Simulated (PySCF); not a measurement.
# C5H11FOSi: runs on many settings, part 2 of 3

PySCF 2.14.0. Atoms count from 0.

### Step 4. Indirect couplings: PBE0/6-31++G**

What the job is given:

```
{"job": {"kind": "j", "xc": "PBE0", "basis": "6-31++G**", "scf": {"damp": 0.3}}, "charge": 0, "multiplicity": 1}
F      3.277204     0.180733    -0.554398
C      2.333183     0.821051     0.206742
C      0.927221     0.382878    -0.211025
C      0.703251    -1.104963     0.063281
Si    -1.091757    -1.561424    -0.361847
C     -2.046457    -0.076804     0.349892
C     -1.286538     1.214000     0.039823
O      0.043712     1.216824     0.510072
H      2.462898     1.896364     0.054864
H      2.524742     0.563730     1.252438
H      0.813625     0.574174    -1.292629
H      1.431684    -1.677126    -0.509293
H      0.901391    -1.288923     1.120745
H     -1.491749    -2.819999     0.267954
H     -1.268487    -1.615846    -1.818991
H     -3.054677     0.007705    -0.053083
H     -2.137978    -0.169833     1.432826
H     -1.755243     2.066510     0.540730
H     -1.295828     1.400203    -1.045564
```

Method: PBE0/6-31++G** indirect spin-spin coupling, non-relativistic, gas phase.

Log:

```text
damping 0.30 in the first 6 cycles
final grid: 149872 points
cycle   1  E = -661.0853685175  dE =  8.885e-01  |g| = 6.610e-01  |ddm| = 4.809e+00
cycle   2  E = -661.1352636533  dE = -4.990e-02  |g| = 4.578e-01  |ddm| = 1.520e+00
cycle   3  E = -661.1537200625  dE = -1.846e-02  |g| = 3.392e-01  |ddm| = 1.061e+00
cycle   4  E = -661.1623887358  dE = -8.669e-03  |g| = 2.613e-01  |ddm| = 7.609e-01
cycle   5  E = -661.1671876340  dE = -4.799e-03  |g| = 2.056e-01  |ddm| = 5.894e-01
cycle   6  E = -661.1552962419  dE =  1.189e-02  |g| = 3.266e-01  |ddm| = 6.692e-01
cycle   7  E = -661.1282254293  dE =  2.707e-02  |g| = 5.077e-01  |ddm| = 9.857e-01
cycle   8  E = -661.1747770536  dE = -4.655e-02  |g| = 1.504e-02  |ddm| = 5.573e-01
cycle   9  E = -661.1748097053  dE = -3.265e-05  |g| = 7.683e-03  |ddm| = 2.784e-02
cycle  10  E = -661.1748203941  dE = -1.069e-05  |g| = 9.885e-04  |ddm| = 1.006e-02
cycle  11  E = -661.1748206197  dE = -2.256e-07  |g| = 1.673e-04  |ddm| = 2.599e-03
cycle  12  E = -661.1748206261  dE = -6.487e-09  |g| = 3.910e-05  |ddm| = 4.349e-04
cycle  13  E = -661.1748206265  dE = -3.195e-10  |g| = 1.388e-05  |ddm| = 1.337e-04
converged SCF energy = -661.1748206265

Indirect spin-spin couplings (Hz)
  i      j    bonds     total        FC       PSO       DSO        SD
  0 F    1 C    1   -152.065  -194.472    24.755     0.870    16.782
  0 F    2 C    2     22.986    26.156    -3.330     0.153     0.008
  0 F    3 C    3     -0.944    -0.652    -0.279     0.100    -0.113
  0 F    4 Si   4     -0.590    -0.670    -0.034     0.101     0.013
  0 F    6 C    4      0.693     0.796    -0.095    -0.242     0.234
  0 F    7 O    3     -4.098    -6.308     2.420     0.135    -0.345
  0 F    8 H    2     43.270    38.676     8.636    -0.976    -3.067
  0 F    9 H    2     43.808    38.945     8.806    -0.918    -3.026
  0 F   10 H    3      4.699     4.390     0.459     0.361    -0.510
  0 F   11 H    4      3.218     3.264    -1.158     1.244    -0.132
  0 F   12 H    4     -0.179    -0.288     0.601    -0.182    -0.310
  0 F   13 H    5     -0.183     0.164     0.341    -0.676    -0.013
  0 F   14 H    5     -0.216    -0.062     0.163    -0.300    -0.017
  0 F   15 H    6     -0.283     0.039     0.577    -0.896    -0.002
  0 F   16 H    6     -0.298    -0.010     0.492    -0.770    -0.010
  0 F   17 H    5      0.181     0.524     0.622    -1.041     0.076
  0 F   18 H    5     -0.345    -0.107     0.356    -0.555    -0.038
  1 C    2 C    1     64.527    64.836    -0.633     0.324         -
  1 C    3 C    2     -1.428    -1.354    -0.132     0.058         -
  1 C    4 Si   3     -3.964    -3.903    -0.033     0.032    -0.059
  1 C    5 C    4     -0.216    -0.211     0.038    -0.043         -
  1 C    6 C    3      5.812     5.814     0.057    -0.059         -
  1 C    7 O    2    -14.351   -14.445     0.142    -0.048         -
  1 C    8 H    1    165.297   164.559    -0.379     1.117         -
  1 C    9 H    1    164.759   164.033    -0.416     1.141         -
  1 C   10 H    2     -4.029    -4.046    -0.109     0.126         -
  1 C   11 H    3      0.583     0.583    -0.110     0.110         -
  1 C   12 H    3      3.931     3.861    -0.153     0.223         -
  1 C   13 H    4      0.746     0.861     0.111    -0.226         -
  1 C   14 H    4     -0.257    -0.196     0.106    -0.167         -
  1 C   15 H    5      0.697     0.773     0.194    -0.269         -
  1 C   18 H    4     -0.362    -0.344     0.120    -0.137         -
  2 C    3 C    1     47.655    48.037    -0.697     0.315         -
  2 C    4 Si   2      2.543     2.445     0.053    -0.040     0.085
  2 C    5 C    3      0.965     0.974    -0.034     0.024         -
  2 C    6 C    2     -2.579    -2.319    -0.284     0.023         -
  2 C    7 O    1     11.121    11.430    -0.128    -0.180         -
  2 C    8 H    2     -1.927    -1.940    -0.072     0.084         -
  2 C    9 H    2     -2.322    -2.382    -0.045     0.104         -
  2 C   10 H    1    160.110   158.866    -0.201     1.446         -
  2 C   11 H    2     -2.273    -2.478     0.018     0.188         -
  2 C   12 H    2     -5.197    -5.267    -0.120     0.190         -
  2 C   13 H    3      3.246     3.493     0.069    -0.317         -
  2 C   14 H    3      0.243     0.276    -0.096     0.064         -
  2 C   15 H    4     -0.402    -0.281     0.162    -0.282         -
  2 C   17 H    3      7.756     7.966     0.268    -0.478         -
  2 C   18 H    3      3.063     2.952    -0.121     0.232         -
  3 C    4 Si   1    -51.293   -51.122     1.248    -0.114    -1.305
  3 C    5 C    2     -0.007    -0.035     0.001     0.027         -
  3 C    6 C    3      1.085     1.092    -0.021     0.013         -
  3 C    7 O    2     -1.578    -1.654     0.101    -0.025         -
  3 C    8 H    3      5.197     5.315     0.265    -0.383         -
  3 C    9 H    3      3.579     3.424    -0.018     0.173         -
  3 C   10 H    2      2.244     2.161    -0.032     0.115         -
  3 C   11 H    1    141.707   139.626     1.029     1.052         -
  3 C   12 H    1    143.483   141.334     1.062     1.087         -
  3 C   13 H    2      2.508     2.713    -0.063    -0.141         -
  3 C   14 H    2      2.591     2.773    -0.070    -0.112         -
  3 C   15 H    3      2.862     3.051     0.166    -0.354         -
  3 C   16 H    3     -0.101    -0.131     0.015     0.015         -
  3 C   17 H    4     -0.891    -0.777     0.238    -0.352         -
  3 C   18 H    4      0.278     0.270     0.077    -0.068         -
  4 Si   5 C    1    -50.885   -50.703     1.247    -0.106    -1.323
  4 Si   6 C    2      3.034     2.921     0.047    -0.024     0.090
  4 Si   7 O    3      1.991     2.148    -0.163     0.003     0.003
  4 Si   8 H    4     -1.714    -1.784    -0.139     0.206     0.002
  4 Si   9 H    4      0.242     0.245    -0.090     0.129    -0.041
  4 Si  10 H    3     -1.912    -1.913     0.050    -0.095     0.046
  4 Si  11 H    2      6.830     6.776     0.206     0.060    -0.212
  4 Si  12 H    2      5.136     5.038     0.212     0.033    -0.147
  4 Si  13 H    1   -177.192  -177.335     0.834    -0.275    -0.416
  4 Si  14 H    1   -170.555  -170.705     0.829    -0.300    -0.378
  4 Si  15 H    2      6.599     6.518     0.209     0.091    -0.218
  4 Si  16 H    2      4.889     4.792     0.189     0.056    -0.148
  4 Si  17 H    3     -9.422    -9.474    -0.200     0.281    -0.029
  4 Si  18 H    3     -2.296    -2.309     0.012    -0.048     0.048
  5 C    6 C    1     46.509    46.712    -0.461     0.258         -
  5 C    7 O    2     -1.497    -1.547     0.069    -0.019         -
  5 C   10 H    4      0.349     0.329     0.059    -0.039         -
  5 C   11 H    3      2.857     3.040     0.170    -0.352         -
  5 C   12 H    3     -0.075    -0.119     0.026     0.018         -
  5 C   13 H    2      2.471     2.685    -0.041    -0.173         -
  5 C   14 H    2      2.783     2.974    -0.054    -0.137         -
  5 C   15 H    1    138.811   136.677     1.215     0.919         -
  5 C   16 H    1    143.129   141.041     1.124     0.963         -
  5 C   17 H    2     -2.675    -2.680     0.084    -0.079         -
  5 C   18 H    2      0.834     0.786     0.053    -0.005         -
  6 C    7 O    1     11.487    11.924    -0.281    -0.156         -
  6 C    8 H    4     -0.355    -0.297     0.123    -0.181         -
  6 C    9 H    4     -0.352    -0.277     0.208    -0.283         -
  6 C   10 H    3      3.433     3.329    -0.104     0.208         -
  6 C   11 H    4     -0.317    -0.187     0.192    -0.322         -
  6 C   13 H    3      3.127     3.387     0.102    -0.363         -
  6 C   14 H    3      0.142     0.202    -0.055    -0.004         -
  6 C   15 H    2     -1.410    -1.588     0.158     0.021         -
  6 C   16 H    2     -5.667    -5.671    -0.034     0.038         -
  6 C   17 H    1    164.782   163.742     0.001     1.039         -
  6 C   18 H    1    153.487   152.336     0.030     1.121         -
  7 O    8 H    3     -0.554    -0.433     0.011    -0.131         -
  7 O    9 H    3      0.109     0.279    -0.081    -0.089         -
  7 O   10 H    2     -1.581    -1.158    -0.420    -0.004         -
  7 O   11 H    3     -3.811    -4.041     0.018     0.212         -
  7 O   12 H    3     -0.486    -0.353    -0.057    -0.076         -
  7 O   13 H    4     -0.548    -0.678    -0.034     0.164         -
  7 O   15 H    3     -4.554    -4.794     0.024     0.216         -
  7 O   16 H    3     -0.309    -0.183    -0.071    -0.054         -
  7 O   17 H    2    -10.364    -9.877    -0.468    -0.019         -
  7 O   18 H    2     -1.439    -1.014    -0.460     0.035         -
  8 H    9 H    2    -10.873   -10.460     1.500    -1.912         -
  8 H   10 H    3      3.362     3.209     0.055     0.099         -
  8 H   11 H    4     -0.628    -0.125     1.124    -1.627         -
  8 H   12 H    4     -0.420    -0.040     0.983    -1.363         -
  8 H   14 H    5     -0.240     0.040     0.529    -0.810         -
  8 H   15 H    6     -0.328    -0.030     0.704    -1.002         -
  8 H   16 H    6     -0.217     0.002     0.597    -0.816         -
  9 H   10 H    3      7.680     8.497     1.695    -2.512         -
  9 H   11 H    4     -0.229    -0.231     0.180    -0.177         -
  9 H   12 H    4      0.465    -0.296    -1.342     2.103         -
  9 H   13 H    5     -0.420    -0.116     0.303    -0.607         -
  9 H   14 H    5     -0.224     0.208     0.593    -1.025         -
  9 H   15 H    6     -0.350    -0.013     0.711    -1.048         -
  9 H   17 H    5     -0.182     0.047     0.659    -0.887         -
  9 H   18 H    5     -0.153     0.201     0.926    -1.279         -
 10 H   11 H    3      1.807     1.482    -0.105     0.430         -
 10 H   12 H    3      9.685    10.405     1.633    -2.353         -
 10 H   13 H    4     -1.231    -0.199     0.483    -1.515         -
 10 H   14 H    4      0.363    -0.122    -0.746     1.231         -
 10 H   15 H    5     -0.288    -0.019     0.507    -0.776         -
 10 H   16 H    5     -0.500    -0.051     0.912    -1.361         -
 10 H   17 H    4     -0.656    -0.247     0.977    -1.386         -
 10 H   18 H    4      0.684    -0.256    -1.716     2.656         -
 11 H   12 H    2    -16.972   -17.082     1.618    -1.508         -
 11 H   13 H    3     -0.585    -0.119     0.222    -0.688         -
 11 H   14 H    3      1.894     1.940    -0.088     0.043         -
 11 H   15 H    4      0.849     1.580     0.886    -1.618         -
 11 H   16 H    4     -0.973    -0.399     0.814    -1.388         -
 11 H   18 H    5     -0.326    -0.026     0.578    -0.878         -
 12 H   13 H    3      1.518     1.552    -0.146     0.112         -
 12 H   14 H    3      6.090     7.405     0.830    -2.144         -
 12 H   15 H    4     -0.942    -0.360     0.823    -1.406         -
 12 H   16 H    4      0.312     0.045    -0.459     0.726         -
 12 H   17 H    5     -0.189     0.167     0.801    -1.157         -
 12 H   18 H    5     -0.517    -0.049     0.962    -1.429         -
 13 H   14 H    2      5.141     6.783     0.399    -2.041         -
 13 H   15 H    3     -0.718    -0.193     0.307    -0.832         -
 13 H   16 H    3      1.534     1.592    -0.087     0.030         -
 13 H   17 H    4      1.533     2.230     0.755    -1.452         -
 13 H   18 H    4     -1.252    -0.205     0.552    -1.599         -
 14 H   15 H    3      1.908     1.983    -0.016    -0.059         -
 14 H   16 H    3      6.077     7.408     0.872    -2.203         -
 14 H   17 H    4     -1.062    -0.560     0.754    -1.256         -
 14 H   18 H    4      0.267    -0.133    -0.595     0.994         -
 15 H   16 H    2    -17.168   -17.146     1.889    -1.911         -
 15 H   17 H    3      2.059     2.020     0.317    -0.278         -
 15 H   18 H    3      1.820     1.612     0.107     0.101         -
 16 H   17 H    3      5.967     5.826     0.052     0.088         -
 16 H   18 H    3     11.082    11.879     1.725    -2.523         -
 17 H   18 H    2    -14.195   -13.864     1.462    -1.793         -
```

It took 1.9 min on 1 thread of Intel Xeon at 2.70GHz, shared host; peak memory 0.98 GiB.

The basis is not made for couplings: without tight functions at the nuclei these values are rough.

Couplings of 1 Hz or more, nine at most for each number of bonds (isotopes 13C, 19F, 1H, 17O, 29Si):

| pair | bonds | J (Hz) | Fermi contact (Hz) | dihedral (°) |
| --- | --- | --- | --- | --- |
| Si4–H13 | 1 | -177.2 | -177.3 | – |
| Si4–H14 | 1 | -170.6 | -170.7 | – |
| C1–H8 | 1 | 165.3 | 164.6 | – |
| C6–H17 | 1 | 164.8 | 163.7 | – |
| C1–H9 | 1 | 164.8 | 164.0 | – |
| C2–H10 | 1 | 160.1 | 158.9 | – |
| C6–H18 | 1 | 153.5 | 152.3 | – |
| F0–C1 | 1 | -152.1 | -194.5 | – |
| C3–H12 | 1 | 143.5 | 141.3 | – |
| F0–H9 | 2 | 43.8 | 38.9 | – |
| F0–H8 | 2 | 43.3 | 38.7 | – |
| F0–C2 | 2 | 23.0 | 26.2 | – |
| H15–H16 | 2 | -17.2 | -17.1 | – |
| H11–H12 | 2 | -17.0 | -17.1 | – |
| C1–O7 | 2 | -14.4 | -14.4 | – |
| H17–H18 | 2 | -14.2 | -13.9 | – |
| H8–H9 | 2 | -10.9 | -10.5 | – |
| O7–H17 | 2 | -10.4 | -9.9 | – |
| H16–H18 | 3 | 11.1 | 11.9 | -173 |
| H10–H12 | 3 | 9.7 | 10.4 | 175 |
| Si4–H17 | 3 | -9.4 | -9.5 | -173 |
| C2–H17 | 3 | 7.8 | 8.0 | -167 |
| H9–H10 | 3 | 7.7 | 8.5 | -175 |
| H12–H14 | 3 | 6.1 | 7.4 | -167 |
| H14–H16 | 3 | 6.1 | 7.4 | 165 |
| H16–H17 | 3 | 6.0 | 5.8 | -53 |
| C1–C6 | 3 | 5.8 | 5.8 | 165 |
| F0–H11 | 4 | 3.2 | 3.3 | – |
| Si4–H8 | 4 | -1.7 | -1.8 | – |
| H13–H17 | 4 | 1.5 | 2.2 | – |
| H13–H18 | 4 | -1.3 | -0.2 | – |
| H10–H13 | 4 | -1.2 | -0.2 | – |
| H14–H17 | 4 | -1.1 | -0.6 | – |

The spin-dipole term was solved for some atoms only; pairs without it lack that part.

The response was solved for the nuclei of C, F, H, Si alone, so couplings that need other nuclei can be missing.

Quadrupole couplings from the field gradients of the same density:

| atom | isotope | eQq/h (MHz) | η |
| --- | --- | --- | --- |
| O7 | 17O | 10.6 | 0.99 |

Joined with the shifts from before (PBE0/pcSseg-1, unscaled), the couplings predict the line list below for 500 MHz.

1H NMR δ 4.86 (ddd, J = 43.3, 10.9, 3.4 Hz, 1H), 4.60 (ddq, J = 14.2, 6.0, 1.6 Hz, 1H), 4.30 (m, 1H), 4.28 (m, 1H), 4.22 (ddd, J = 43.8, 10.9, 7.7 Hz, 1H), 3.64 (ddt, J = 14.2, 11.1, 1.5 Hz, 1H), 3.49 (m, 1H), 1.21 (m, 1H), 1.15 (m, 1H), 0.58 (m, 1H), 0.54 (dq, J = 17.2, 1.9 Hz, 1H).

(Part 2 of 3 ends here.)
